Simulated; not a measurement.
# Pb2O (Pn-3m): single point, by script

What energy and properties does Pb2O (Pn-3m) have at the given structure? Wanted for Pb2O (Pn-3m): a single point.

All numbers are computed with an electronic-structure code through its Python package. Level of theory: DFT LDA, plane waves, PAW.

**1. The structure**

Symmetry: Pn-3m, No. 224, cubic system. Conventional cell: a = 5.380 Å, b = 5.380 Å, c = 5.380 Å, α = 90.00°, β = 90.00°, γ = 90.00°. Around Pb (site symmetry -3m) lie 2 O at 2.33 Å. O (site symmetry -43m) is surrounded by 4 Pb at 2.33 Å.

The script holds or builds the structure itself.

**2. Script**

Input file pb2o.py:

```python
# -*- coding: utf-8 -*-
"""SCF run for Pb2O."""

from pathlib import Path

import dft as az
import numpy as np


def main():
    system = (
        az.Lattice.cubic(5.38)
        .space_group(224, origin_choice=1)
        .atom("Pb", (0.25, 0.25, 0.25))
        .atom("O", (0.0, 0.0, 0.0))
    )

    # the calculation
    calculation = system.calculation()
    calculation = calculation.occupations("Marzari-Vanderbilt", width=0.1)
    calculation = calculation.kpoints(5)
    calculation = calculation.functional("lda")
    calculation = calculation.basis(19 * az.Ha).compute(populations=True, forces=True, stress=True)
    session = calculation.session()
    planned = session.plan(threads=1)
    done = planned.execute()
    data = done.report

    print(f"free energy      {data['free_energy_ev']:.5f} eV")
    print(f"per atom         {data['free_energy_ev'] / len(done.lattice.sites):.5f} eV")
    print(f"SCF iterations   {data['n_iterations']}  (converged: {data['converged']})")

    files = Path(done.write_results("tables"))
    print((files / "populations.tsv").read_text())

    # forces in eV per angstrom
    print("forces (eV/A)")
    for site, force in zip(done.lattice.sites, data["forces_ev_ang"]):
        print(f"  {site.symbol:2s} {force[0]:9.4f} {force[1]:9.4f} {force[2]:9.4f}")

    # pressure is a third of the trace
    print("pressure by term (GPa)")
    for term, tensor in data["stress_terms_gpa"].items():
        print(f"  {term:28s} {np.trace(np.array(tensor)) / 3:12.3f}")
    print(f"  {'total':28s} {np.trace(np.array(data['stress_gpa'])) / 3:12.3f}")


if __name__ == "__main__":
    main()
```

**3. Launch**

On the command line:

```bash
$ python pb2o.py
```

The runs that follow: The command-line twin.

Q: Predict the main results. Wanted: free energy; gap on the mesh; pressure; largest force.

As calculated:

| quantity | value |
| --- | --- |
| free energy | -47516.8707 eV (-7919.4785 eV/atom) |
| gap on the mesh | none |
| pressure | -1.81 GPa |
| largest force | 0.000 eV/Å |

In words: Filled and empty levels meet on the mesh: no gap at this level. The pressure of -1.8 GPa means that the cell would shrink if relaxed at this level. All forces vanish by symmetry. Absolute energies stand on the zero of these potentials, so only differences at equal settings mean something. The mesh is modest for a metal, so energies are good to some meV an atom at best, and derived values to several per cent. Spin-orbit coupling, which matters for elements this heavy, is left out. The starting cell is as deposited in a crystallographic database.

Time and hardware: 3 timed runs behind this (inputs of 6 atoms) took 2.2 to 2.6 s of wall time each, on one thread (processor not recorded). The program was a development build.
